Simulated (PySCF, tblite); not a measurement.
# C₅H₁₀GeOSi: geometry, infrared bands and NMR shifts

Aim: predict the infrared bands and NMR shifts of C₅H₁₀GeOSi (`C=C(C#C[SiH2]C)[O][GeH3]`).

Programs: tblite 0.8.0 and PySCF 2.14.0, with density-fitted response routines of our own. Each step states its level of theory. These are calculated values for one molecule in the gas phase, unless marked as measured. Atoms are numbered from 0 throughout.

## 1. The starting structure

18 atoms, charge 0, multiplicity 1; geometry from: force field or distance geometry start.

Bonds of the start (Å): C0–C1 1.31, C1–C2 1.44, C2–C3 1.23, C3–Si4 1.82, Si4–C5 1.86, C1–O6 1.40, O6–Ge7 1.82, C0–H8 1.08, C0–H9 1.08, Si4–H10 1.50, Si4–H11 1.48, C5–H12 1.12, C5–H13 1.11, C5–H14 1.11, Ge7–H15 1.53, Ge7–H16 1.57, Ge7–H17 1.55.

## 2. Relaxing the molecule with GFN2-xTB

What the job is given:

```
{"job": {"kind": "relax", "xc": "GFN2-xTB", "basis": "xTB"}, "charge": 0, "multiplicity": 1}
C      2.117800    -0.649800    -1.427100
C      1.597500     0.096500    -0.481500
C      0.177300     0.166400    -0.284000
C     -1.041300     0.262500    -0.146100
Si    -2.840500     0.409800     0.083200
C     -3.706100    -1.148300    -0.448600
O      2.367400     0.846000     0.417000
Ge     3.479400    -0.093200     1.509500
H      3.196400    -0.682500    -1.530900
H      1.535100    -1.234400    -2.120400
H     -3.326700     1.468300    -0.855100
H     -3.192600     0.817600     1.459200
H     -2.986800    -1.979100    -0.248900
H     -4.032200    -1.127900    -1.511900
H     -4.601900    -1.340200     0.174500
H      4.229700    -1.101600     0.632100
H      2.560300    -0.840500     2.541300
H      4.458400     0.871800     2.226000
```

The run is started by

```console
$ OMP_NUM_THREADS=1 python probes_run.py task.json out
```

One launch serves the whole session: the jobs run in the order shown.

The log of the run:

```text
step      E/eV     max force
  0    -637.58557    2.753
  1    -637.61093    5.272
  2    -637.73681    1.556
  3    -637.77657    1.120
  4    -637.80968    0.458
  5    -637.84916    0.348
  6    -637.85570    0.275
  7    -637.86824    0.265
  8    -637.87606    0.293
  9    -637.88823    0.272
 10    -637.89562    0.229
 11    -637.90168    0.159
 12    -637.90614    0.197
 13    -637.91041    0.198
 14    -637.91449    0.139
 15    -637.91813    0.149
 16    -637.92171    0.149
 17    -637.92575    0.174
 18    -637.92950    0.150
 19    -637.93249    0.111
 20    -637.93537    0.123
 21    -637.93869    0.171
 22    -637.94233    0.182
 23    -637.94576    0.120
 24    -637.94851    0.107
 25    -637.95067    0.105
 26    -637.95258    0.110
 27    -637.95417    0.074
 28    -637.95537    0.088
 29    -637.95646    0.075
 30    -637.95754    0.090
 31    -637.95845    0.065
 32    -637.95910    0.066
 33    -637.95954    0.054
 34    -637.95991    0.052
 35    -637.96022    0.038
 36    -637.96048    0.040
 37    -637.96071    0.034
 38    -637.96093    0.042
 39    -637.96117    0.040
 40    -637.96144    0.042
 41    -637.96181    0.050
 42    -637.96232    0.070
 43    -637.96287    0.069
 44    -637.96327    0.044
 45    -637.96350    0.037
 46    -637.96369    0.042
 47    -637.96401    0.069
 48    -637.96453    0.081
 49    -637.96522    0.069
 50    -637.96590    0.068
 51    -637.96655    0.072
 52    -637.96723    0.105
 53    -637.96797    0.105
 54    -637.96874    0.084
 55    -637.96949    0.085
 56    -637.97008    0.081
 57    -637.97073    0.117
 58    -637.97138    0.083
 59    -637.97235    0.051
 60    -637.97277    0.066
 61    -637.97368    0.078
 62    -637.97420    0.056
 63    -637.97454    0.044
 64    -637.97480    0.057
 65    -637.97506    0.060
 66    -637.97536    0.056
 67    -637.97570    0.054
 68    -637.97615    0.052
 69    -637.97664    0.054
 70    -637.97713    0.049
 71    -637.97757    0.041
 72    -637.97790    0.064
 73    -637.97826    0.052
 74    -637.97857    0.044
 75    -637.97901    0.044
 76    -637.97931    0.063
 77    -637.98004    0.080
 78    -637.98054    0.055
 79    -637.98080    0.027
 80    -637.98092    0.026
 81    -637.98107    0.043
 82    -637.98129    0.056
 83    -637.98157    0.050
 84    -637.98181    0.038
 85    -637.98199    0.033
 86    -637.98218    0.046
 87    -637.98246    0.064
 88    -637.98277    0.057
 89    -637.98300    0.028
 90    -637.98315    0.038
 91    -637.98332    0.037
 92    -637.98352    0.051
 93    -637.98379    0.043
 94    -637.98392    0.023
 95    -637.98402    0.019
 96    -637.98412    0.025
 97    -637.98429    0.030
 98    -637.98451    0.029
 99    -637.98478    0.028
100    -637.98505    0.035
101    -637.98535    0.043
102    -637.98565    0.054
103    -637.98596    0.058
104    -637.98636    0.048
105    -637.98715    0.056
106    -637.98763    0.065
107    -637.98816    0.128
108    -637.98859    0.161
109    -637.98899    0.058
110    -637.98932    0.119
111    -637.98967    0.100
112    -637.99008    0.054
113    -637.99081    0.084
114    -637.99125    0.072
115    -637.99170    0.052
116    -637.99266    0.070
117    -637.99355    0.084
118    -637.99571    0.099
119    -637.99981    0.175
120    -638.00705    0.246
121    -638.01143    0.210
122    -638.01356    0.719
123    -638.01853    0.238
124    -638.02228    0.150
125    -638.02526    0.150
126    -638.03510    0.188
127    -638.03802    0.254
128    -638.04258    0.224
129    -638.04709    0.171
130    -638.04867    0.124
131    -638.04979    0.075
132    -638.05076    0.071
133    -638.05167    0.072
134    -638.05317    0.102
135    -638.05456    0.102
136    -638.05654    0.135
137    -638.05853    0.094
138    -638.06033    0.113
139    -638.06136    0.061
140    -638.06169    0.080
141    -638.06231    0.054
142    -638.06261    0.049
143    -638.06320    0.053
144    -638.06399    0.069
145    -638.06494    0.067
146    -638.06569    0.044
147    -638.06614    0.037
148    -638.06641    0.039
149    -638.06663    0.032
150    -638.06681    0.022
151    -638.06694    0.019
152    -638.06704    0.022
153    -638.06713    0.020
154    -638.06722    0.026
155    -638.06729    0.025
156    -638.06734    0.015
157    -638.06737    0.013
158    -638.06739    0.010
159    -638.06742    0.010
160    -638.06744    0.011
161    -638.06746    0.014
162    -638.06748    0.012
163    -638.06749    0.006
```

The steps of the relaxation: (not every step is listed)

```csv
step,energy from step 0 (eV),largest force (eV/Å)
0,0.0000,2.7526
1,-0.0254,5.2723
2,-0.1512,1.5562
3,-0.1910,1.1198
4,-0.2241,0.4583
5,-0.2636,0.3483
6,-0.2701,0.2745
7,-0.2827,0.2648
8,-0.2905,0.2928
23,-0.3602,0.1197
38,-0.3754,0.0425
53,-0.3824,0.1053
68,-0.3906,0.0517
83,-0.3960,0.0504
98,-0.3989,0.0293
113,-0.4052,0.0836
128,-0.4570,0.2245
143,-0.4776,0.0533
158,-0.4818,0.0099
159,-0.4819,0.0099
160,-0.4819,0.0109
161,-0.4819,0.0145
162,-0.4819,0.0122
163,-0.4819,0.0064
```

Distances of close pairs at the start and the end, largest changes first:

```csv
bond,before (Å),after (Å),change (Å)
Ge7–H16,1.571,1.503,-0.068
O6–Ge7,1.820,1.753,-0.067
Ge7–H17,1.550,1.487,-0.064
C1–O6,1.401,1.360,-0.041
Si4–C5,1.860,1.898,+0.038
C5–H12,1.117,1.087,-0.030
Ge7–H15,1.533,1.503,-0.030
C3–Si4,1.820,1.849,+0.030
```

The end geometry stands in the next job.

## 3. Infrared spectrum with GFN2-xTB

What the job is given:

```
{"job": {"kind": "ir", "xc": "GFN2-xTB", "basis": "xTB"}, "charge": 0, "multiplicity": 1}
C      1.990043    -0.968923    -1.127852
C      1.439927    -0.291778    -0.120255
C      0.046291    -0.007313    -0.100245
C     -1.134165     0.248113    -0.052424
Si    -2.954870     0.572263    -0.031872
C     -3.820907    -1.040853    -0.533683
O      2.106497     0.185343     0.964538
Ge     3.813737     0.031813     1.333571
H      3.047801    -1.184366    -1.137788
H      1.392440    -1.313369    -1.951229
H     -3.246345     1.636366    -1.000990
H     -3.343779     0.975666     1.324475
H     -3.595643    -1.842348     0.164423
H     -3.502046    -1.366442    -1.520110
H     -4.900021    -0.918410    -0.559042
H      4.626431     0.697908     0.259470
H      4.178457    -1.421717     1.442356
H      3.847394     0.749605     2.635001
```

The log of the run:

```text
mode    cm-1     km/mol
  1     -11.0      0.04
  2      46.5      1.70
  3      52.2      1.25
  4      86.3      0.60
  5     112.8      0.20
  6     148.2      0.27
  7     155.7      1.49
  8     162.7      0.23
  9     230.9      3.84
 10     284.6      8.69
 11     305.0      0.97
 12     433.7     62.05
 13     462.7     75.26
 14     553.7     41.32
 15     559.4     20.27
 16     565.8     51.64
 17     588.0    100.53
 18     599.0     55.13
 19     650.2    115.47
 20     674.3    199.74
 21     685.4      7.02
 22     747.0    409.73
 23     756.7     10.95
 24     778.9    241.25
 25     792.5     51.36
 26     814.1    131.51
 27     825.1    146.18
 28     832.5     92.53
 29     835.7    223.51
 30     957.9     58.84
 31     976.6     76.00
 32    1249.3    288.54
 33    1371.7      5.88
 34    1373.9      5.55
 35    1489.5      0.13
 36    1490.1      0.06
 37    1651.8    109.92
 38    1937.8    103.92
 39    1996.2    518.61
 40    2109.5    334.26
 41    2211.8    451.02
 42    2228.9    247.90
 43    2282.8     47.81
 44    3035.7     38.25
 45    3037.2     47.75
 46    3040.6      4.30
 47    3068.0     44.93
 48    3153.1     23.50
```

Which atoms move in the most intense modes:

```csv
cm⁻¹,km/mol,atoms
747,409.7,"H17 30 %, H16 24 %, H15 24 %"
779,241.2,"H11 39 %, H10 39 %, Si4 13 %"
836,223.5,"H14 38 %, C5 15 %, H12 13 %, H13 10 %"
1249,288.5,C1 66 %
1996,518.6,"H16 50 %, H15 49 %"
2110,334.3,H17 93 %
2212,451.0,"H10 73 %, H11 23 %"
2229,247.9,"H11 73 %, H10 24 %"
```

## 4. Shielding tensors: PBE0/pcSseg-1

Settings changed since step 3:

```diff
@@ -1,2 +1,2 @@
-{"job": {"kind": "ir", "xc": "GFN2-xTB", "basis": "xTB"}, "charge": 0, "multiplicity": 1}
+{"job": {"kind": "nmr", "xc": "PBE0", "basis": "pcSseg-1"}, "charge": 0, "multiplicity": 1}
 C      1.990043    -0.968923    -1.127852
```

With the program's defaults for keys left out, this is: GIAO PBE0/pcSseg-1 NMR shielding, non-relativistic, gas phase.

The log of the run:

```text
coarse grid: 69632 points
cycle   1  E = -2637.0815740314  dE =  2.513e-01  |g| = 1.123e+00  |ddm| = 4.198e+00
cycle   2  E = -2636.9322366723  dE =  1.493e-01  |g| = 1.412e+00  |ddm| = 1.814e+00
cycle   3  E = -2637.2144763833  dE = -2.822e-01  |g| = 2.973e-01  |ddm| = 1.285e+00
cycle   4  E = -2637.2300045164  dE = -1.553e-02  |g| = 8.268e-02  |ddm| = 2.830e-01
cycle   5  E = -2637.2311907494  dE = -1.186e-03  |g| = 2.855e-02  |ddm| = 8.341e-02
cycle   6  E = -2637.2314060953  dE = -2.153e-04  |g| = 6.914e-03  |ddm| = 3.029e-02
cycle   7  E = -2637.2314126474  dE = -6.552e-06  |g| = 4.284e-03  |ddm| = 8.140e-03
cycle   8  E = -2637.2314172795  dE = -4.632e-06  |g| = 6.832e-04  |ddm| = 3.588e-03
final grid: 145936 points
cycle   9  E = -2637.2314197110  dE =  2.135e-07  |g| = 1.204e-03  |ddm| = 2.621e-03
cycle  10  E = -2637.2314184122  dE =  1.299e-06  |g| = 2.597e-03  |ddm| = 2.593e-03
cycle  11  E = -2637.2314200277  dE = -1.616e-06  |g| = 2.468e-04  |ddm| = 1.867e-03
cycle  12  E = -2637.2314200407  dE = -1.298e-08  |g| = 2.802e-05  |ddm| = 1.945e-04
cycle  13  E = -2637.2314200409  dE = -1.946e-10  |g| = 9.684e-06  |ddm| = 3.408e-05
converged SCF energy = -2637.2314200409

GIAO shielding tensors (ppm)
atom      isotropic    diamagn.    paramagn.     s11        s22        s33       span
  0 C       84.744     258.743    -173.999    -13.854    111.324    156.762    170.616
  1 C       33.943     257.466    -223.523    -70.345     66.613    105.562    175.906
  2 C       75.578     258.039    -182.462    -26.512    -18.299    271.543    298.055
  3 C       91.833     262.218    -170.385     18.350     27.882    229.265    210.915
  4 Si     417.967     883.724    -465.757    395.384    408.654    449.861     54.477
  5 C      191.410     252.767     -61.357    186.838    190.111    197.283     10.445
  6 O      234.164     407.231    -173.067    133.647    259.687    309.158    175.512
  7 Ge    1428.600    2754.911   -1326.312   1315.777   1339.556   1630.466    314.689
  8 H       27.273      31.925      -4.652     24.749     24.841     32.229      7.480
  9 H       26.743      33.592      -6.849     24.652     25.270     30.307      5.656
 10 H       27.182      30.108      -2.925     23.554     25.744     32.249      8.695
 11 H       27.215      30.171      -2.955     23.529     25.860     32.258      8.729
 12 H       31.275      31.721      -0.447     26.946     29.127     37.751     10.805
 13 H       31.292      31.686      -0.394     26.915     29.175     37.785     10.870
 14 H       31.645      26.058       5.587     27.170     27.999     39.766     12.596
 15 H       26.770      28.018      -1.248     20.337     22.483     37.489     17.152
 16 H       26.781      28.134      -1.353     20.342     22.551     37.450     17.108
 17 H       26.977      28.448      -1.472     19.744     22.944     38.243     18.499
```

Wall time 44 s (1 thread of Arm Neoverse V2, shared host); peak memory 1.1 GiB.

Shifts follow as δ = σ(reference) − σ, with reference shieldings (ppm) from runs at the same level and on the same kind of geometry: 1H TMS 31.72, 13C TMS 186.9, 29Si TMS 349.2, 17O H2O 336.1, 73Ge GeMe4 1331. The references are single molecules in the gas phase, so shifts against H2O, NH3, PH3, H3PO4 or CFCl3 are not on the usual liquid scales and can be off by tens of ppm. Atoms listed in one row are averaged.

```
        atoms                                                  environment  σ (ppm)  δ (ppm)
           C1                                 alkene carbon bearing oxygen     33.9    153.0
           C2                                                alkyne carbon     75.6    111.3
           C0                β carbon of an enol-ether or enamine type C=C     84.7    102.2
           C3                                                alkyne carbon     91.8     95.1
           C5                                   methyl carbon bonded to Si    191.4     -4.5
           H9  hydrogen on a β carbon of an enol-ether or enamine type C=C    26.74     4.97
H15, H16, H17                          hydrogen on a germanium bonded to O    26.84     4.87
     H10, H11                          hydrogen on a silicon bonded to 2 C    27.20     4.52
           H8  hydrogen on a β carbon of an enol-ether or enamine type C=C    27.27     4.44
H12, H13, H14                     hydrogen on a methyl carbon bonded to Si    31.40     0.31
          Si4                                   silicon bonded to 2 C, 2 H    418.0    -68.8
           O6                                       oxygen bonded to C, Ge    234.2    101.9
          Ge7                                   germanium bonded to O, 3 H     1429      -98
```

Charges from the same density, by scheme (e):

| atoms | Mulliken | IAO | Hirshfeld | ESP fit |
| --- | --- | --- | --- | --- |
| C0 | -0.18 | -0.39 | -0.14 | -0.75 |
| C1 | -0.01 | 0.20 | 0.08 | 0.59 |
| C2 | 0.24 | -0.02 | -0.04 | -0.20 |
| C3 | -0.39 | -0.34 | -0.15 | -0.27 |
| Si4 | 0.66 | 0.79 | 0.37 | 0.69 |
| C5 | -0.63 | -0.71 | -0.21 | -0.53 |
| O6 | -0.68 | -0.55 | -0.21 | -0.41 |
| Ge7 | 0.51 | 0.74 | 0.41 | 0.45 |

Mayer bond orders: C0–C1 1.81, C1–C2 1.07, C2–C3 2.28, C3–Si4 0.99, Si4–C5 0.96, C1–O6 1.07, O6–Ge7 0.74.

## 5. Outcome

```
                                                              quantity                                value
                             strongest single infrared mode (GFN2-xTB)                1996 cm⁻¹, 519 km/mol
                                          zero-point energy (GFN2-xTB)                        74.9 kcal/mol
                                13C shifts against TMS (PBE0/pcSseg-1)  153.0, 111.3, 102.2, 95.1, -4.5 ppm
1H shifts against TMS (PBE0/pcSseg-1, means over atoms taken as alike)     4.97, 4.87, 4.52, 4.44, 0.31 ppm
                               29Si shifts against TMS (PBE0/pcSseg-1)                            -68.8 ppm
                                17O shifts against H2O (PBE0/pcSseg-1)                            101.9 ppm
                             73Ge shifts against GeMe4 (PBE0/pcSseg-1)                              -98 ppm
```

Relaxing lowered the energy by 0.482 eV in 163 steps; the close pair that moved most is Ge7–H16, from 1.571 to 1.503 Å. The lowest mode is slightly imaginary (11i cm⁻¹), a soft motion within the noise of the Hessian, so the minimum is not strictly shown. The strongest single mode, at 1996 cm⁻¹, moves mainly H16 and H15. Unscaled tight-binding wavenumbers are off by several per cent, some by more. Its intensities can rank the bands wrongly. The most deshielded carbon is C1 (alkene carbon bearing oxygen), at 153.0 ppm: an sp2 carbon further deshielded by the attached heteroatom. At PBE0/pcSseg-1: The largest span, 315 ppm, is at Ge7, where the paramagnetic term is -1326 ppm. Spin-orbit coupling is left out, which matters for shieldings and couplings at and beside the heavy atoms.
